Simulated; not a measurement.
# B3N: a trial structure relaxed, part 3 of 4

Where does B3N go from the start given, NdTe3 type (Cmcm, No. 63)?

DFT PBE, scalar-relativistic, plane waves, PAW.

## (4) Relaxing cell and atoms


input.yaml reads:

```yaml
crystal:
  lattice:
    - [1.2689701277, -10.926786624, 0.0]
    - [1.2689701277, 10.926786624, 0.0]
    - [0.0, 0.0, 2.5072901572]
  atoms:
    - { symbol: B, position: [0.2816249019, 0.7183750981, 0.25] }
    - { symbol: B, position: [0.7183750981, 0.2816249019, 0.75] }
    - { symbol: B, position: [0.5409940134, 0.4590059866, 0.25] }
    - { symbol: B, position: [0.4590059866, 0.5409940134, 0.75] }
    - { symbol: B, position: [0.0412599565, 0.9587400435, 0.75] }
    - { symbol: B, position: [0.9587400435, 0.0412599565, 0.25] }
    - { symbol: "N", position: [0.2105719882, 0.7894280118, 0.25] }
    - { symbol: "N", position: [0.7894280118, 0.2105719882, 0.75] }
basis:
  ecutwfc: 420
kpoints:
  mp_grid: { grid: [14, 14, 14] }
hamiltonian:
  xc: pbe
scf:
  occupations: { method: gaussian, width: 0.1 }
output:
  forces: true
  stress: true
  eigenvalues: true
relax:
  adjacent_minimum: "off"
  f_tol: 0.01
  max_steps: 80
  cell: { stress_tol: 0.05 }
```

The run is started by

```
dft run input.yaml --threads 1 --pin off --max-ram 2560MiB --backend cpu --events-out ev --progress --plain --runs-dir out
```

Log:

```text
Warning: RAYON_NUM_THREADS=1 ignored (pool sized by the plan → 1); use --threads N
basis.fft_grid_basis auto: the FFT boxes are laid along the combinations [[1, 1, 0], [0, 1, 0], [0, 0, 1]] of the cell's own vectors, 2.538, 11.000 and 2.507 Å long. The dense box has 18×75×18 points. Along the cell's own vectors, as sized, it would have 75×75×18, 4.17 times as many. Of the 8 symmetry operations that the crystal satisfies within crystal.symmetry.tolerance (time reversal apart; of a slab, those that keep its plane) the dense box along the cell's own vectors carries 8, and the one as laid loses 4 of those. basis.fft_grid_basis: typed keeps the cell's own vectors: state it where this run's energies or levels are differenced outside the engine with another run's, or held beside a run that keeps those vectors.
Engine: dft, aarch64-unknown-linux-gnu
Pseudopotentials: kind: paw
Pseudopotential: B, paw, valence charge 3, recommended cutoff 420 eV (normal), B.paw
Pseudopotential: N, paw, valence charge 5, recommended cutoff 420 eV (normal), N.paw
Functional definition: PBE
  parameter kappa = 0.804
  parameter beta = 0.06672455060314922
  exchange = pbe_x(kappa = kappa, mu = beta*pi^2/3)
  correlation = pbe_c(beta = beta)
Crystal: 8 atoms, lattice volume = 69.531 Å³
Basis set: ecut = 420 eV, 1357 PW (Γ), FFT grids on a1+a2, a2, a3, exchange–correlation on 36×150×36 points (8 copies of the dense FFT grid, shifted against one another)
Bands: 22, of which v1, the nominal top of the filled ones, is band 14 counted from 1 (13 counted from 0)
Symmetry: 8 space group operations
Space group: Cmcm (ITA 63), of the structure as read, at distance tolerance 4.1e-5 Å
k-points: 456 of 2744
Non-local potential: B, projectors of the file, l = 0: 2, l = 1: 2, l = 2: 1
Non-local potential: N, projectors of the file, l = 0: 2, l = 1: 2, l = 2: 1
PAW form: soft (Blöchl's): semilocal exchange-correlation on the pseudo side does not see the compensation charge
PAW one-centre angular grid: B, 110 points (default); XC on 64 Gauss nodes
PAW one-centre angular grid: N, 110 points (default); XC on 64 Gauss nodes
Initial density: superposition of atomic densities (neutral atoms: chi_scale 0, normalization atom), corrected by the library's trained network
Initial wavefunctions: pseudopotential atomic-orbital guess
Functional: x = pbe(κ = 0.804, μ = 0.2195149727645171), c = pbe(β = 0.06672455060314922)
SCF iter   1: F=—  HF=-1694.963492 eV  |F-HF|=—  |Δ(HF+E_count)|=         —  Δρ=1.76e-2  dr2=6.63e-1  ethr=1.77e-3  ⟨swp⟩=7.4  Hψ=56048  notcnv=0  defer=36
preconditioner: auto → LDOS  [metal: Δε(μ)=0.065 eV  Ē_g=11.804 eV  σ=0.100 eV  W_gap=0.35  n_scr=8 (ndim 8)  ℏωp=23.6 eV  f_vac=0.070  D(μ)=1.44/eV (n_scr^D=6)  β→1.0]
SCF iter   2: F=—  HF=-1694.952389 eV  |F-HF|=—  |Δ(HF+E_count)|=   1.11e-2  Δρ=2.20e-2  dr2=6.86e-1  ethr=1.77e-3  ⟨swp⟩=2.7  Hψ=22325  notcnv=0  defer=1177
SCF iter   3: F=—  HF=-1694.843728 eV  |F-HF|=—  |Δ(HF+E_count)|=   1.09e-1  Δρ=2.30e-3  dr2=3.56e-2  ethr=1.77e-3  ⟨swp⟩=2.1  Hψ=16715  notcnv=0  defer=1114
SCF iter   4: F=—  HF=-1694.842333 eV  |F-HF|=—  |Δ(HF+E_count)|=   1.39e-3  Δρ=1.41e-3  dr2=8.12e-3  ethr=1.27e-4  ⟨swp⟩=1.3  Hψ=13052  notcnv=0  defer=997
SCF iter   5: F=—  HF=-1694.841093 eV  |F-HF|=—  |Δ(HF+E_count)|=   1.24e-3  Δρ=4.88e-4  dr2=6.70e-4  ethr=2.90e-5  ⟨swp⟩=2.2  Hψ=13353  notcnv=0  defer=997
SCF iter   6: F=—  HF=-1694.841017 eV  |F-HF|=—  |Δ(HF+E_count)|=   7.63e-5  Δρ=9.73e-5  dr2=6.14e-5  ethr=2.39e-6  ⟨swp⟩=2.3  Hψ=12440  notcnv=0  defer=997
SCF iter   7: F=—  HF=-1694.841004 eV  |F-HF|=—  |Δ(HF+E_count)|=   1.24e-5  Δρ=4.12e-5  dr2=2.89e-6  ethr=2.19e-7  ⟨swp⟩=1.5  Hψ=10981  notcnv=0  defer=1009
SCF iter   8: F=-1694.841004 eV  HF=-1694.841004 eV  |F-HF|=6.94e-8  |Δ(HF+E_count)|=   2.41e-8  Δρ=6.58e-6  dr2=8.44e-8  ethr=3.57e-10  ⟨swp⟩=10.0  Hψ=57391  notcnv=0
SCF 1 converged in 8 iterations: F = -1694.841004 eV  dr2 = 8.44e-8
relax step   1: F+E_penalty+E_count = -1694.84100407 eV  Δ(F+E_penalty+E_count) = +0.000e0 eV  max|allowed force component| = 4.686e-1 eV/Å  Δτ_max = 0.0000 Å  P = +1.333 GPa  Ω = 69.531 Å³  (8 SCF iters, dr2 threshold 1.00e-7 eV, accepted)
Crystal: 8 atoms, lattice volume = 70.193 Å³
Basis set: ecut = 420 eV, 1373 PW (Γ), FFT grids on a1+a2, a2, a3, exchange–correlation on 36×150×36 points (8 copies of the dense FFT grid, shifted against one another)
Initial density: handed on by an earlier stage of this run
Initial wavefunctions: those handed on with the density
iter 1 solved again at ethr=8.34e-5 eV; its pass at ethr=3.10e-3 eV (dr2=2.34e-2 eV) is discarded
SCF iter   1: F=—  HF=-1694.903365 eV  |F-HF|=—  |Δ(HF+E_count)|=         —  Δρ=4.50e-3  dr2=2.34e-2  ethr=8.34e-5  ⟨swp⟩=1.5  Hψ=62271  notcnv=0
preconditioner: auto → LDOS  [metal: Δε(μ)=0.005 eV  Ē_g=11.833 eV  σ=0.100 eV  W_gap=0.03  n_scr=8 (ndim 8)  ℏωp=23.5 eV  f_vac=0.108  D(μ)=1.87/eV (n_scr^D=6)  β→1.0]
SCF iter   2: F=—  HF=-1694.904394 eV  |F-HF|=—  |Δ(HF+E_count)|=   1.03e-3  Δρ=3.91e-3  dr2=3.52e-2  ethr=8.34e-5  ⟨swp⟩=2.2  Hψ=18961  notcnv=0
SCF iter   3: F=—  HF=-1694.896367 eV  |F-HF|=—  |Δ(HF+E_count)|=   8.03e-3  Δρ=4.33e-4  dr2=5.59e-4  ethr=8.34e-5  ⟨swp⟩=2.0  Hψ=14556  notcnv=0
SCF iter   4: F=—  HF=-1694.896347 eV  |F-HF|=—  |Δ(HF+E_count)|=   1.99e-5  Δρ=2.29e-4  dr2=5.66e-5  ethr=2.00e-6  ⟨swp⟩=2.3  Hψ=16484  notcnv=0
SCF iter   5: F=—  HF=-1694.896334 eV  |F-HF|=—  |Δ(HF+E_count)|=   1.31e-5  Δρ=7.77e-5  dr2=1.05e-5  ethr=2.02e-7  ⟨swp⟩=2.0  Hψ=14600  notcnv=0
SCF iter   6: F=-1694.896333 eV  HF=-1694.896333 eV  |F-HF|=2.95e-7  |Δ(HF+E_count)|=   1.03e-6  Δρ=1.67e-5  dr2=3.96e-7  ethr=2.86e-9  ⟨swp⟩=6.6  Hψ=57282  notcnv=0
the search or the solves at the SCF's close seem to have found levels that the self-consistency loop had missed (the run counts 18). By its estimate they hold under 1e-12 electrons; where the run keeps them, the occupations were computed again with them
SCF 2 converged in 6 iterations: F = -1694.896333 eV  dr2 = 3.96e-7
relax step   2: F+E_penalty+E_count = -1694.89633254 eV  Δ(F+E_penalty+E_count) = -5.533e-2 eV  max|allowed force component| = 4.231e-1 eV/Å  Δτ_max = 0.0263 Å  P = +0.343 GPa  Ω = 70.193 Å³  energy of the carried Pulay correction = -1.994e-3 eV  (6 SCF iters, dr2 threshold 8.00e-7 eV, accepted)
Crystal: 8 atoms, lattice volume = 72.568 Å³
Basis set: ecut = 420 eV, 1409 PW (Γ), FFT grids on a1+a2, a2, a3, exchange–correlation on 36×150×36 points (8 copies of the dense FFT grid, shifted against one another)
SCF iter   1: F=—  HF=-1695.338457 eV  |F-HF|=—  |Δ(HF+E_count)|=         —  Δρ=3.17e-2  dr2=1.52e0  ethr=3.10e-3  ⟨swp⟩=9.2  Hψ=64068  notcnv=0  defer=126
preconditioner: auto → LDOS  [metal: Δε(μ)=0.019 eV  Ē_g=12.475 eV  σ=0.100 eV  W_gap=0.11  n_scr=8 (ndim 8)  ℏωp=23.1 eV  f_vac=0.173  D(μ)=2.58/eV (n_scr^D=18)  β→1.0]
SCF iter   2: F=—  HF=-1695.126183 eV  |F-HF|=—  |Δ(HF+E_count)|=   2.12e-1  Δρ=2.21e-2  dr2=6.55e-1  ethr=3.10e-3  ⟨swp⟩=3.0  Hψ=24257  notcnv=0  defer=1021
SCF iter   3: F=—  HF=-1694.926651 eV  |F-HF|=—  |Δ(HF+E_count)|=   2.00e-1  Δρ=2.20e-3  dr2=3.80e-3  ethr=2.34e-3  ⟨swp⟩=2.7  Hψ=19091  notcnv=0  defer=1009
SCF iter   4: F=—  HF=-1694.928102 eV  |F-HF|=—  |Δ(HF+E_count)|=   1.45e-3  Δρ=1.21e-3  dr2=1.95e-3  ethr=1.36e-5  ⟨swp⟩=2.9  Hψ=20582  notcnv=0  defer=998
SCF iter   5: F=—  HF=-1694.927626 eV  |F-HF|=—  |Δ(HF+E_count)|=   4.76e-4  Δρ=3.76e-4  dr2=1.06e-4  ethr=6.96e-6  ⟨swp⟩=2.1  Hψ=13680  notcnv=0  defer=998
SCF iter   6: F=—  HF=-1694.927675 eV  |F-HF|=—  |Δ(HF+E_count)|=   4.86e-5  Δρ=9.83e-5  dr2=1.04e-5  ethr=3.80e-7  ⟨swp⟩=2.2  Hψ=16111  notcnv=0  defer=994
SCF iter   7: F=—  HF=-1694.927677 eV  |F-HF|=—  |Δ(HF+E_count)|=   2.32e-6  Δρ=4.11e-5  dr2=1.62e-6  ethr=3.70e-8  ⟨swp⟩=2.1  Hψ=14313  notcnv=0  defer=994
SCF iter   8: F=-1694.927678 eV  HF=-1694.927678 eV  |F-HF|=1.46e-10  |Δ(HF+E_count)|=   1.00e-6  Δρ=4.06e-6  dr2=1.01e-8  ethr=2.86e-9  ⟨swp⟩=12.6  Hψ=58095  notcnv=0
the search or the solves at the SCF's close seem to have found levels that the self-consistency loop had missed (the run counts 6). By its estimate they hold under 1e-12 electrons; where the run keeps them, the occupations were computed again with them
SCF 3 converged in 8 iterations: F = -1694.927678 eV  dr2 = 1.01e-8
relax step   3: F+E_penalty+E_count = -1694.92767825 eV  Δ(F+E_penalty+E_count) = -3.135e-2 eV  max|allowed force component| = 8.713e-1 eV/Å  Δτ_max = 0.1935 Å  P = +3.006 GPa  Ω = 72.568 Å³  energy of the carried Pulay correction = -8.998e-3 eV  (8 SCF iters, dr2 threshold 8.00e-7 eV, accepted)
[... from here on, the SCF cycles and remarks between the steps are left out ...]
relax step   4: F+E_penalty+E_count = -1694.99347358 eV  Δ(F+E_penalty+E_count) = -6.580e-2 eV  max|allowed force component| = 1.801e-1 eV/Å  Δτ_max = 0.1371 Å  P = -1.474 GPa  Ω = 70.747 Å³  energy of the carried Pulay correction = -3.650e-3 eV  (8 SCF iters, dr2 threshold 8.00e-7 eV, accepted)
relax step   5: F+E_penalty+E_count = -1694.99787553 eV  Δ(F+E_penalty+E_count) = -4.402e-3 eV  max|allowed force component| = 8.157e-2 eV/Å  Δτ_max = 0.0398 Å  P = -0.748 GPa  Ω = 72.752 Å³  energy of the carried Pulay correction = -9.531e-3 eV  (6 SCF iters, dr2 threshold 8.00e-7 eV, accepted)
relax step   6: F+E_penalty+E_count = -1695.00378125 eV  Δ(F+E_penalty+E_count) = -5.906e-3 eV  max|allowed force component| = 4.302e-2 eV/Å  Δτ_max = 0.0114 Å  P = +0.025 GPa  Ω = 71.818 Å³  energy of the carried Pulay correction = -6.812e-3 eV  (6 SCF iters, dr2 threshold 8.00e-7 eV, accepted)
relax step   7: F+E_penalty+E_count = -1695.00433926 eV  Δ(F+E_penalty+E_count) = -5.580e-4 eV  max|allowed force component| = 1.601e-2 eV/Å  Δτ_max = 0.0146 Å  P = +0.158 GPa  Ω = 72.101 Å³  energy of the carried Pulay correction = -7.640e-3 eV  (5 SCF iters, dr2 threshold 2.21e-7 eV, accepted)
relax step   8: F+E_penalty+E_count = -1695.00415706 eV  Δ(F+E_penalty+E_count) = +1.822e-4 eV  max|allowed force component| = 9.036e-3 eV/Å  Δτ_max = 0.0031 Å  P = -0.022 GPa  Ω = 72.194 Å³  energy of the carried Pulay correction = -7.912e-3 eV  (5 SCF iters, dr2 threshold 1.93e-7 eV, accepted)
relax step   9: F+E_penalty+E_count = -1695.00426462 eV  Δ(F+E_penalty+E_count) = -1.076e-4 eV  max|allowed force component| = 2.687e-3 eV/Å  Δτ_max = 0.0016 Å  P = -0.007 GPa  Ω = 72.167 Å³  energy of the carried Pulay correction = -7.831e-3 eV  (5 SCF iters, dr2 threshold 3.92e-8 eV, accepted)
relax step  10: F+E_penalty+E_count = -1695.01340907 eV  Δ(F+E_penalty+E_count) = -9.144e-3 eV  max|allowed force component| = 2.505e-3 eV/Å  Δτ_max = 0.0000 Å  P = +0.148 GPa  Ω = 72.167 Å³  stress off target by 2.45e-1 GPa  SCF on the basis re-selected at this cell (its energy is not comparable with the rows above)  (6 SCF iters)
relax step  11: F+E_penalty+E_count = -1695.01195202 eV  Δ(F+E_penalty+E_count) = +1.457e-3 eV  max|allowed force component| = 1.398e-3 eV/Å  Δτ_max = 0.0073 Å  P = +0.020 GPa  Ω = 72.826 Å³  energy of the carried Pulay correction = -1.850e-3 eV  (6 SCF iters, dr2 threshold 1.51e-7 eV, accepted)
relax step  12: F+E_penalty+E_count = -1695.01087162 eV  Δ(F+E_penalty+E_count) = +1.080e-3 eV  max|allowed force component| = 4.774e-3 eV/Å  Δτ_max = 0.0046 Å  P = +0.016 GPa  Ω = 73.225 Å³  energy of the carried Pulay correction = -2.995e-3 eV  (6 SCF iters, dr2 threshold 1.03e-8 eV, accepted)
relax step  13: F+E_penalty+E_count = -1695.01411144 eV  Δ(F+E_penalty+E_count) = -3.240e-3 eV  max|allowed force component| = 6.571e-3 eV/Å  Δτ_max = 0.0000 Å  P = +0.051 GPa  Ω = 73.225 Å³  stress off target by 1.28e-1 GPa  SCF on the basis re-selected at this cell (its energy is not comparable with the rows above)  (6 SCF iters)
relax step  14: F+E_penalty+E_count = -1695.01269604 eV  Δ(F+E_penalty+E_count) = +1.415e-3 eV  max|allowed force component| = 3.515e-3 eV/Å  Δτ_max = 0.0063 Å  P = +0.005 GPa  Ω = 73.796 Å³  energy of the carried Pulay correction = -1.589e-3 eV  (6 SCF iters, dr2 threshold 4.12e-8 eV, accepted)
relax step  15: F+E_penalty+E_count = -1695.01210424 eV  Δ(F+E_penalty+E_count) = +5.918e-4 eV  max|allowed force component| = 1.776e-3 eV/Å  Δτ_max = 0.0027 Å  P = +0.005 GPa  Ω = 74.006 Å³  energy of the carried Pulay correction = -2.193e-3 eV  (8 SCF iters, accepted)
relax step  16: F+E_penalty+E_count = -1695.01442714 eV  Δ(F+E_penalty+E_count) = -2.323e-3 eV  max|allowed force component| = 2.810e-3 eV/Å  Δτ_max = 0.0000 Å  P = +0.017 GPa  Ω = 74.006 Å³  stress off target by 7.07e-2 GPa  SCF on the basis re-selected at this cell (its energy is not comparable with the rows above)  (6 SCF iters)
relax step  17: F+E_penalty+E_count = -1695.01370539 eV  Δ(F+E_penalty+E_count) = +7.217e-4 eV  max|allowed force component| = 3.275e-4 eV/Å  Δτ_max = 0.0031 Å  P = +0.005 GPa  Ω = 74.291 Å³  energy of the carried Pulay correction = -7.785e-4 eV  (6 SCF iters, dr2 threshold 1.25e-8 eV, accepted)
relax step  18: F+E_penalty+E_count = -1695.01314480 eV  Δ(F+E_penalty+E_count) = +5.606e-4 eV  max|allowed force component| = 2.583e-4 eV/Å  Δτ_max = 0.0023 Å  P = +0.001 GPa  Ω = 74.496 Å³  energy of the carried Pulay correction = -1.350e-3 eV  (7 SCF iters, accepted)
iter 1 solved again at ethr=2.05e-7 eV; its pass at ethr=3.10e-3 eV (dr2=5.73e-5 eV) is discarded
SCF iter   1: F=—  HF=-1695.014532 eV  |F-HF|=—  |Δ(HF+E_count)|=         —  Δρ=4.35e-5  dr2=1.79e-7  ethr=2.05e-7  ⟨swp⟩=4.0  Hψ=89073  notcnv=0
preconditioner: auto → LDOS  [metal: Δε(μ)=0.073 eV  Ē_g=12.049 eV  σ=0.100 eV  W_gap=0.39  n_scr=8 (ndim 8)  ℏωp=22.8 eV  f_vac=0.161  D(μ)=1.12/eV (n_scr^D=4)  β→1.0]
SCF iter   2: F=—  HF=-1695.014533 eV  |F-HF|=—  |Δ(HF+E_count)|=   4.60e-7  Δρ=1.32e-5  dr2=1.02e-7  ethr=6.38e-10  ⟨swp⟩=3.1  Hψ=21626  notcnv=0
SCF iter   3: F=—  HF=-1695.014533 eV  |F-HF|=—  |Δ(HF+E_count)|=   1.31e-8  Δρ=7.62e-6  dr2=3.91e-8  ethr=3.63e-10  ⟨swp⟩=2.0  Hψ=15885  notcnv=0
SCF iter   4: F=—  HF=-1695.014533 eV  |F-HF|=—  |Δ(HF+E_count)|=   7.14e-9  Δρ=2.57e-6  dr2=4.13e-9  ethr=1.40e-10  ⟨swp⟩=2.0  Hψ=13841  notcnv=0
SCF iter   5: F=—  HF=-1695.014533 eV  |F-HF|=—  |Δ(HF+E_count)|=  7.94e-10  Δρ=5.24e-7  dr2=2.12e-10  ethr=1.48e-11  ⟨swp⟩=2.0  Hψ=15843  notcnv=0
SCF iter   6: F=-1695.014533 eV  HF=-1695.014533 eV  |F-HF|=9.09e-13  |Δ(HF+E_count)|=  5.50e-11  Δρ=7.80e-8  dr2=3.95e-12  ethr=1.00e-12  ⟨swp⟩=6.8  Hψ=44752  notcnv=0
SCF 19 converged in 6 iterations: F = -1695.014533 eV  dr2 = 3.95e-12
relax step  19: F+E_penalty+E_count = -1695.01453272 eV  Δ(F+E_penalty+E_count) = -1.388e-3 eV  max|allowed force component| = 9.719e-4 eV/Å  Δτ_max = 0.0000 Å  P = +0.005 GPa  Ω = 74.496 Å³  stress off target by 2.71e-2 GPa  SCF on the basis re-selected at this cell (its energy is not comparable with the rows above)  (6 SCF iters)
basis re-selected at this cell: Δ(F+E_penalty+E_count) = -1.388e-3 eV, ΔP = +0.003 GPa vs the last step (what re-selecting the basis moved, of the pressure what is left beyond the Pulay correction that the steps carried, after the strain that the cell walked since its last selection, with what the two solves' SCF thresholds leave and, on support functions, any second-order correction that the steps lacked; it is no measure of the basis error at this ecutwfc). This SCF's stress stands 2.71e-2 GPa from its target on what of the cell is left free (relax.cell.stress_tol is 5.00e-2 GPa) and its largest allowed force component is 9.72e-4 eV/Å (relax.f_tol is 1.00e-2 eV/Å): within both
SCF converged after 6 iterations
Free energy (F): -1695.014533 eV
Harris-Foulkes:  -1695.014533 eV  (|F-HF|=9.09e-13)
Internal energy: -1695.008946 eV  (E = F + TS)
E sigma→0 (E₀):  -1695.011739 eV
Entropy (-TS):   -0.005587 eV (-0.698 meV/atom)
Fermi energy:    6.480999 eV
--- Per-component energies (eV) ---
  E_band       = -32.059620
  E_kinetic    = 546.446828
  E_local      = -1568.979743  (includes V_loc(G=0)·N_el)
  E_nonlocal   = 163.091739
  E_hartree    = 629.590498
  E_xc         = -310.612119
  E_vxc        = -378.689663  (∫ρ·V_xc dr)
  E_paw        = -724.927165  (= ΣΔE_a)
  E_vpaw       = -53.109931  (= ΣTr[D̂ρ^β])
  E_aug_tail   = 0.000179  (compensation charges beyond the density's cutoff)
  E_ewald      = -429.619164
  E_smearing   = -0.005587  (= −TS)
  E_closure    = -0.000000  (closes the sum)
  Σ components = -1695.014533   (vs F -1695.014533, Δ=0.00e0)
--- Forces (eV/Å), atoms counted from 1 ---
  atom   1  B     -0.00000000    -0.00049342     0.00000000
  atom   2  B      0.00000000     0.00049342    -0.00000000
  atom   3  B      0.00000000     0.00029916    -0.00000000
  atom   4  B     -0.00000000    -0.00029916     0.00000000
  atom   5  B      0.00000000     0.00015280    -0.00000000
  atom   6  B     -0.00000000    -0.00015280     0.00000000
  atom   7  N      0.00000000     0.00097189    -0.00000000
  atom   8  N     -0.00000000    -0.00097189     0.00000000
  max |Σ_I F_I| component: 1.08e-19 eV/Å
--- Stress (GPa, compression-positive) ---
       -0.014138       0.000000      -0.000000
        0.000000       0.027075      -0.000000
       -0.000000      -0.000000       0.001134
  P = ⅓ Tr σ = 0.0047 GPa (0.047 kbar)
--- Band table (eV; the first three rows and the last of 456) ---
  k-point 0: bands = ["-14.4498", "-11.5217", "-9.2677", "-4.3536", "-0.9797", "0.6304", "1.5708", "1.5716", "2.6036", "3.1631", "3.1639", "5.3554", "5.3557", "8.4634", "8.4643", "9.6447", "10.4103", "11.2746", "11.3942", "11.3961", "13.0363", "13.4036"]
  k-point 1: bands = ["-14.3639", "-11.4302", "-9.2219", "-4.2701", "-0.8925", "0.7171", "0.7383", "1.6661", "2.5050", "3.1903", "3.2742", "4.8793", "5.4249", "7.8607", "8.5719", "9.7271", "10.6889", "11.2496", "11.7750", "12.0138", "13.1494", "13.4367"]
  k-point 2: bands = ["-14.1077", "-11.1557", "-9.1004", "-4.0201", "-0.6345", "-0.6243", "1.0030", "1.0617", "1.9504", "3.6078", "3.7435", "3.8278", "5.6243", "6.5805", "8.8971", "9.9432", "11.1361", "11.2817", "12.4609", "12.9010", "13.4575", "13.5410"]
  k-point 455: bands = ["-10.6520", "-10.6520", "-7.0517", "-7.0517", "-2.7561", "-2.7561", "-0.3327", "-0.3327", "2.7869", "2.7869", "5.5401", "5.5401", "5.8290", "5.8290", "8.5530", "8.5530", "11.2728", "11.2728", "12.4024", "12.4024", "13.4656", "13.4656"]
--- Relaxed structure (15 steps of the walk, 15 accepted, 4 SCFs on fresh bases) ---
  F+E_penalty+E_count = -1695.01453272 eV   max|allowed force component| = 9.719e-4 eV/Å   (the final SCF, on the basis selected at the relaxed cell)
  cell:  # Å, volume = 74.4957 Å³
    - [1.2776301952524445, -11.409711189588672, -1.730917853192136e-33]
    - [1.2776301952524445, 11.409711189588672, 2.1938370521087334e-32]
    - [1.9963413624065687e-32, 2.715609621149279e-33, 2.5551794325611836]
  atoms:
    - { symbol: B, position: [0.2800377076728496, 0.7199622923271505, 0.25] }
    - { symbol: B, position: [0.7199622923271505, 0.2800377076728496, 0.75] }
    - { symbol: B, position: [0.5337813641828322, 0.4662186358171678, 0.25] }
    - { symbol: B, position: [0.4662186358171678, 0.5337813641828322, 0.75] }
    - { symbol: B, position: [0.03380471198889795, 0.966195288011102, 0.75] }
    - { symbol: B, position: [0.966195288011102, 0.03380471198889795, 0.25] }
    - { symbol: N, position: [0.21250323034091517, 0.7874967696590847, 0.25] }
    - { symbol: N, position: [0.7874967696590847, 0.21250323034091517, 0.75] }
```

It took 18 min on 1 thread of Arm Neoverse V1, shared host; peak memory 0.82 GiB.

Relaxation path:

```csv
step,E - E(step 1) (eV/cell),largest force component (eV/Å),pressure (GPa),volume (Å³)
1,0.0000,0.4686,1.33,69.53
2,-0.0553,0.4231,0.34,70.19
3,-0.0867,0.8713,3.01,72.57
4,-0.1525,0.1801,-1.47,70.75
5,-0.1569,0.0816,-0.75,72.75
6,-0.1628,0.0430,0.02,71.82
7,-0.1633,0.0160,0.16,72.10
8,-0.1632,0.0090,-0.02,72.19
9,-0.1633,0.0027,-0.01,72.17
10,-0.1724,0.0025,0.15,72.17
11,-0.1709,0.0014,0.02,72.83
12,-0.1699,0.0048,0.02,73.23
13,-0.1731,0.0066,0.05,73.23
14,-0.1717,0.0035,0.00,73.80
15,-0.1711,0.0018,0.01,74.01
16,-0.1734,0.0028,0.02,74.01
17,-0.1727,0.0003,0.00,74.29
18,-0.1721,0.0003,0.00,74.50
19,-0.1735,0.0010,0.00,74.50
```

Step 1 is the start. Steps 10, 13, 16, 19 each repeat the geometry before them on a plane-wave basis chosen anew, so the energy can jump there without any move.

Lengths and angles in the start's conventional setting:

|  | before | after | change |
| --- | --- | --- | --- |
| a (Å) | 2.538 | 2.555 | +0.7 % |
| b (Å) | 21.854 | 22.819 | +4.4 % |
| c (Å) | 2.507 | 2.555 | +1.9 % |
| volume (Å³/atom) | 8.69 | 9.31 | +7.1 % |
| shortest distance (Å) | 1.553 | 1.541 | -0.8 % |
| space group (0.01 Å) | Cmcm | Cmcm | same |

The run keeps the 8 symmetry operations of the start, so it could not have lowered the symmetry.

[end of part 3 of 4]
